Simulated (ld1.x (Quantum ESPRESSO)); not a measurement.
# C: a PAW potential and its near relatives, part 2 of 2

Aim: generate and test one potential in full, then change a few of its settings and see what happens to hardness, ghosts and transferability.

ld1.x (Quantum ESPRESSO) 7.5; first potential PW91, scalar-relativistic. The steps go on from the part before.

## Step 6: Now with functional PBEsol; core correction Bessel-smoothed model core inside 1.68 bohr …

In full, the change is: functional PBEsol; core correction Bessel-smoothed model core inside 1.68 bohr (was Bessel-smoothed model core inside 1.25 bohr).

C.in reads:

```
 &input
   title='C', zed=6., rel=1, dft='PBESOL', iswitch=3,
   config='[He] 2s2 2p2 3d-2',
   nld=3, rlderiv=2.65, eminld=-3.0, emaxld=5.0, deld=0.02
 /
 &inputp
   pseudotype=3, lpaw=.true., tm=.true., lloc=-1, rcloc=1.15,
   nlcc=.true., new_core_ps=.true., rcore=1.68,
   which_augfun='PSQ', rmatch_augfun_nc=.true.,
   file_pseudopw='C.UPF', file_wfcaegen='ae.wfc', file_wfcncgen='nc.wfc', file_beta='beta', file_chi='chi', file_wfcusgen='us.wfc'
 /
5
2S  1  0   2.00   0.00  1.25  1.35  0.0
2S  1  0   0.00   0.40  1.25  1.35  0.0
2P  2  1   2.00   0.00  1.85  2.45  0.0
2P  2  1   0.00   1.90  1.85  2.45  0.0
3D  3  2  -2.00   0.40  1.55  2.15  0.0
 &test
   configts(1)='2s2 2p2'
 /
```

The run is started by

```sh
$ ld1.x < C.in > C.out
```

What the program wrote to C.out (without the banner and most projector matrices):

```text
     Program LD1 v.7.5

     !!!!!!!!!!!!!!!!!!! WARNING !!!!!!!!!!!!!!!!!!!!!!!
     Message from routine ld1_readin:
     US requires at least two energies per channel 3D
     !!!!!!!!!!!!!!!!!!!!!!!!!!!!!!!!!!!!!!!!!!!!!!!!!!!
     --------------------------- All-electron run ----------------------------

     C
     scalar relativistic calculation

     atomic number is  6.00
     dft =PBESOL   lsd =0 sic =0 latt =0  beta=0.20 tr2=1.0E-14
     Exchange-correlation= PBESOL
                           (   1   4  10   8   0   0   0)
     mesh =1073 r(mesh) = 100.30751 a.u. xmin = -7.00 dx = 0.01250
     1 Ry =  13.60569312 eV, c = 137.03599908

     n l     nl                  e(Ry)          e(Ha)          e(eV)
     1 0     1S 1( 2.00)       -19.9949        -9.9975      -272.0447
     2 0     2S 1( 2.00)        -1.0031        -0.5016       -13.6482
     2 1     2P 1( 2.00)        -0.3847        -0.1923        -5.2335

     final scf error:  2.0E-15 reached in  33 iterations

     Etot =     -75.186894 Ry,     -37.593447 Ha,   -1022.969813 eV

     Ekin =      74.940606 Ry,      37.470303 Ha,    1019.618881 eV
     Encl =    -175.649089 Ry,     -87.824544 Ha,   -2389.827600 eV
     Eh   =      35.311091 Ry,      17.655545 Ha,     480.431861 eV
     Exc  =      -9.789502 Ry,      -4.894751 Ha,    -133.192956 eV

     normalization and overlap integrals

     s(1S/1S) =  1.000000  <r> =   0.2713  <r2> =    0.0998  r(max) =   0.1752
     s(2S/2S) =  1.000000  <r> =   1.5764  <r2> =    3.0088  r(max) =   1.2162
     s(2P/2P) =  1.000000  <r> =   1.7996  <r2> =    4.2490  r(max) =   1.2011

     ------------------------ End of All-electron run ------------------------

     --------------------- Generating PAW atomic setup --------------------

      Generating local potential from pseudized AE potential:
      Matching radius rcloc =   1.1500

      Local pseudo, rcloc= 1.143 Estimated cut-off energy=    18.30 Ry

      Computing core charge for nlcc:

       r > 1.68 : true rho core
      Core charge pseudized with two Bessel functions
      Integrated core pseudo-charge :   0.00
      Wfc-us  2S rcutus= 1.361  Estimated cut-off energy=    24.57 Ry
      Wfc-us  2S rcutus= 1.361  Estimated cut-off energy=    27.87 Ry
      Wfc-us  2P rcutus= 2.480  Estimated cut-off energy=    12.97 Ry
      Wfc-us  2P rcutus= 2.480  Estimated cut-off energy=    11.63 Ry
      Wfc-us  3D rcutus= 2.135  Estimated cut-off energy=    22.68 Ry

     Required augmentation: PSQ   radius:    2.450000

     Q pseudized with Bessel functions
     Expected ecutrho=     234.9153 due to l1=  0   l2=  2

     Estimated PAW energy =  -17.407844 Ryd

     The PAW screened D coefficients
     1.30186     1.09068     0.00000     0.00000     0.00000
     1.09068     0.91654     0.00000     0.00000     0.00000
     0.00000     0.00000    -0.29314    -0.01678     0.00000
     0.00000     0.00000    -0.01678     0.31419     0.00000
     0.00000     0.00000     0.00000     0.00000    -0.00274

     The PAW descreened D coefficients (US)
     0.65561     0.51888     0.00000     0.00000     0.00000
     0.51888     0.41313     0.00000     0.00000     0.00000
     0.00000     0.00000     1.07959     1.16593     0.00000
     0.00000     0.00000     1.16593     1.19076     0.00000
     0.00000     0.00000     0.00000     0.00000    -0.00047

     ------------------- End of pseudopotential generation -------------------

     [... the all-electron block is printed once more ...]


     Computing logarithmic derivative in   2.65650
     Computing logarithmic derivative in   2.65650
     Computing the partial wave expansion
     R is outside the sphere for l=    0 j= 0.00
     R is outside the sphere for l=    0 j= 0.00
     R is outside the sphere for l=    1 j= 0.00
     R is outside the sphere for l=    1 j= 0.00
     R is outside the sphere for l=    2 j= 0.00

     ---------------------- Testing the pseudopotential ----------------------

     C
     scalar relativistic calculation

     atomic number is  6.00   valence charge is  4.00
     dft = SLA  PW   PSX  PSC   lsd =0 sic =0 latt =0  beta=0.20 tr2=1.0E-14
     mesh =1073 r(mesh) = 100.30751 xmin = -7.00 dx = 0.01250

     n l     nl             e AE (Ry)        e PS (Ry)    De AE-PS (Ry)
     1 0     2S   1( 2.00)       -1.00312       -1.00313        0.00001
     2 1     2P   1( 2.00)       -0.38465       -0.38466        0.00000

     eps = 6.5E-15  iter =  4

     Etot =     -75.186894 Ry,     -37.593447 Ha,   -1022.969813 eV
     Etotps =   -17.407857 Ry,      -8.703928 Ha,    -236.845958 eV

     Ekin =      11.436628 Ry,       5.718314 Ha,     155.603252 eV
     Encl =     -27.802552 Ry,     -13.901276 Ha,    -378.272997 eV
     Ehrt =       8.747568 Ry,       4.373784 Ha,     119.016729 eV
     Ecxc =      -9.789501 Ry,      -4.894750 Ha,    -133.192942 eV
     (Ecc =      -0.000446 Ry,      -0.000223 Ha,      -0.006069 eV)

     ---------------------- End of pseudopotential test ----------------------
```

Run time: 3.1 s. Hardware: 1 thread, shared host. (Generation and the later configuration tests together.)

The new file went through the configuration test as well (its log is not shown).

C.test.in reads:

```
 &input
   title='C', zed=6., rel=1, dft='PBESOL', iswitch=2,
   config='[He] 2s2 2p2 3d-2'
 /
 &test
   file_pseudo='C.UPF', nconf=8,
   configts(1)='2s2 2p2',
   configts(2)='2s2 2p1',
   configts(3)='2s2 2p0',
   configts(4)='2s1 2p0',
   configts(5)='2s2 2p1.5',
   configts(6)='2s1 2p3',
   configts(7)='2s1 2p2',
   configts(8)='2s2 2p2.3'
 /
```

The tests as a table, with energies relative to 2s2 2p2. A star marks tests that logged a warning.

| valence configuration | charge | ΔE all-electron (eV) | error AE − PS (meV) |
| --- | --- | --- | --- |
| 2s2 2p1 | +1 | 10.789 | +0.4 |
| 2s2 2p0 * | +2 | 34.807 | -2.7 |
| 2s1 2p0 * | +3 | 82.771 | -18 |
| 2s2 2p1.5 | +0.5 | 3.933 | +0.3 |
| 2s1 2p3 | 0 | 8.427 | -0.6 |
| 2s1 2p2 | +1 | 19.502 | +0.6 |
| 2s2 2p2.3 | -0.3 | -1.144 | +0.3 |

Against the first potential, the largest error in the tests that it solved is -18 meV (2s1 2p0) and the overlap operator is still not positive definite.

## Step 7: Variant: functional PBEsol; waves 2p (bound): rcut 1.85, rcutus 1.98 bohr; 2p channel at 1.9 Ry …

In full, the change is: functional PBEsol; waves 2p (bound): rcut 1.85, rcutus 1.98 bohr; 2p channel at 1.9 Ry: rcut 1.85, rcutus 1.98 bohr.

C.in reads:

```
 &input
   title='C', zed=6., rel=1, dft='PBESOL', iswitch=3,
   config='[He] 2s2 2p2 3d-2',
   nld=3, rlderiv=2.35, eminld=-3.0, emaxld=5.0, deld=0.02
 /
 &inputp
   pseudotype=3, lpaw=.true., tm=.true., lloc=-1, rcloc=1.15,
   nlcc=.true., new_core_ps=.true., rcore=1.25,
   which_augfun='PSQ', rmatch_augfun_nc=.true.,
   file_pseudopw='C.UPF', file_wfcaegen='ae.wfc', file_wfcncgen='nc.wfc', file_beta='beta', file_chi='chi', file_wfcusgen='us.wfc'
 /
5
2S  1  0   2.00   0.00  1.25  1.35  0.0
2S  1  0   0.00   0.40  1.25  1.35  0.0
2P  2  1   2.00   0.00  1.85  1.98  0.0
2P  2  1   0.00   1.90  1.85  1.98  0.0
3D  3  2  -2.00   0.40  1.55  2.15  0.0
 &test
   configts(1)='2s2 2p2'
 /
```

The run is started by

```sh
$ ld1.x < C.in > C.out
```

The output, C.out (without the banner and most projector matrices):

```text
     Program LD1 v.7.5

     !!!!!!!!!!!!!!!!!!! WARNING !!!!!!!!!!!!!!!!!!!!!!!
     Message from routine ld1_readin:
     US requires at least two energies per channel 3D
     !!!!!!!!!!!!!!!!!!!!!!!!!!!!!!!!!!!!!!!!!!!!!!!!!!!
     [... all-electron run as in step 6 ...]


     --------------------- Generating PAW atomic setup --------------------

      Generating local potential from pseudized AE potential:
      Matching radius rcloc =   1.1500

      Local pseudo, rcloc= 1.143 Estimated cut-off energy=    18.30 Ry

      Computing core charge for nlcc:

       r > 1.26 : true rho core
      Core charge pseudized with two Bessel functions
      Integrated core pseudo-charge :   0.04
      Wfc-us  2S rcutus= 1.361  Estimated cut-off energy=    24.57 Ry
      Wfc-us  2S rcutus= 1.361  Estimated cut-off energy=    27.87 Ry
      Wfc-us  2P rcutus= 1.980  Estimated cut-off energy=    19.90 Ry
      Wfc-us  2P rcutus= 1.980  Estimated cut-off energy=    40.05 Ry
      Wfc-us  3D rcutus= 2.135  Estimated cut-off energy=    22.68 Ry

     Required augmentation: PSQ   radius:    2.150000

     Q pseudized with Bessel functions
     Expected ecutrho=     234.9153 due to l1=  0   l2=  2

     Estimated PAW energy =  -17.407844 Ryd

     The PAW screened D coefficients
     1.30186     1.09068     0.00000     0.00000     0.00000
     1.09068     0.91654     0.00000     0.00000     0.00000
     0.00000     0.00000    -0.25568    -0.02982     0.00000
     0.00000     0.00000    -0.02982    -0.80021     0.00000
     0.00000     0.00000     0.00000     0.00000    -0.00274

     The PAW descreened D coefficients (US)
     0.65983     0.52186     0.00000     0.00000     0.00000
     0.52186     0.41517     0.00000     0.00000     0.00000
     0.00000     0.00000     0.74135     0.15828     0.00000
     0.00000     0.00000     0.15828    -1.87853     0.00000
     0.00000     0.00000     0.00000     0.00000    -0.00018

     ------------------- End of pseudopotential generation -------------------

     [... all-electron run as in step 6 ...]


     Computing logarithmic derivative in   2.34435
     Computing logarithmic derivative in   2.34435
     Computing the partial wave expansion
     R is outside the sphere for l=    0 j= 0.00
     R is outside the sphere for l=    0 j= 0.00
     R is outside the sphere for l=    1 j= 0.00
     R is outside the sphere for l=    1 j= 0.00
     R is outside the sphere for l=    2 j= 0.00

     ---------------------- Testing the pseudopotential ----------------------

     C
     scalar relativistic calculation

     atomic number is  6.00   valence charge is  4.00
     dft = SLA  PW   PSX  PSC   lsd =0 sic =0 latt =0  beta=0.20 tr2=1.0E-14
     mesh =1073 r(mesh) = 100.30751 xmin = -7.00 dx = 0.01250

     n l     nl             e AE (Ry)        e PS (Ry)    De AE-PS (Ry)
     1 0     2S   1( 2.00)       -1.00312       -1.00313        0.00001
     2 1     2P   1( 2.00)       -0.38465       -0.38466        0.00000

     eps = 4.6E-15  iter =  4

     Etot =     -75.186894 Ry,     -37.593447 Ha,   -1022.969813 eV
     Etotps =   -17.407858 Ry,      -8.703929 Ha,    -236.845978 eV

     Ekin =      11.436624 Ry,       5.718312 Ha,     155.603203 eV
     Encl =     -27.802550 Ry,     -13.901275 Ha,    -378.272959 eV
     Ehrt =       8.747567 Ry,       4.373784 Ha,     119.016715 eV
     Ecxc =      -9.789500 Ry,      -4.894750 Ha,    -133.192937 eV
     (Ecc =      -0.016410 Ry,      -0.008205 Ha,      -0.223270 eV)

     ---------------------- End of pseudopotential test ----------------------
```

Wall time 2.7 s (1 thread, shared host). (Generation and the later configuration tests together.)

The test run was repeated on this file; only its results are given.

C.test.in is that of step 6.

Excitation and ionisation energies from 2s2 2p2, with the error of the potential. A star marks tests that logged a warning.

| valence configuration | charge | ΔE all-electron (eV) | error AE − PS (meV) |
| --- | --- | --- | --- |
| 2s2 2p1 | +1 | 10.789 | +3.9 |
| 2s2 2p0 * | +2 | 34.807 | -2.8 |
| 2s1 2p0 | +3 | 82.771 | -17 |
| 2s2 2p1.5 | +0.5 | 3.933 | +1.3 |
| 2s1 2p3 | 0 | 8.427 | -0.5 |
| 2s1 2p2 | +1 | 19.502 | +7.0 |
| 2s2 2p2.3 | -0.3 | -1.144 | +0.5 |

Compared with the first run, the largest error in the tests that it solved is -17 meV (2s1 2p0) and the overlap operator is still not positive definite.

## Step 8: Results

This closing draws on all 2 parts.

No cutoffs could be read for these potentials. Test errors are all-electron less pseudo; runs with another core, reference, functional or relativity have tests of their own. The phase difference is the largest within 1 Ry of zero, over the channels with partial waves.

```csv
change,outcome,bound ghosts,largest test error (meV),phase difference near zero (rad),lowest overlap eigenvalue (Bessel basis)
first potential,"generated, overlap not positive",not determined,-17,0.003,-2.212
functional PBEsol; core correction Bessel-smoothed model core inside 1.68 bohr (was Bessel-smoothed model core inside 1.25 bohr),"generated, overlap not positive",not determined,-18,0.003,-1.983
"functional PBEsol; waves 2p (bound): rcut 1.85, rcutus 1.98 bohr; 2p channel at 1.9 Ry: rcut 1.85, rcutus 1.98 bohr","generated, overlap not positive",not determined,-17,0.007,-1.983
```

What this shows: 

The first potential by itself. The overlap operator is not positive definite in d, so a plane-wave run would break down once the basis is large enough. By total energies transferability is good: the largest error is 17 meV on 83.4 eV, for 2s1 2p0. No cutoffs are read.
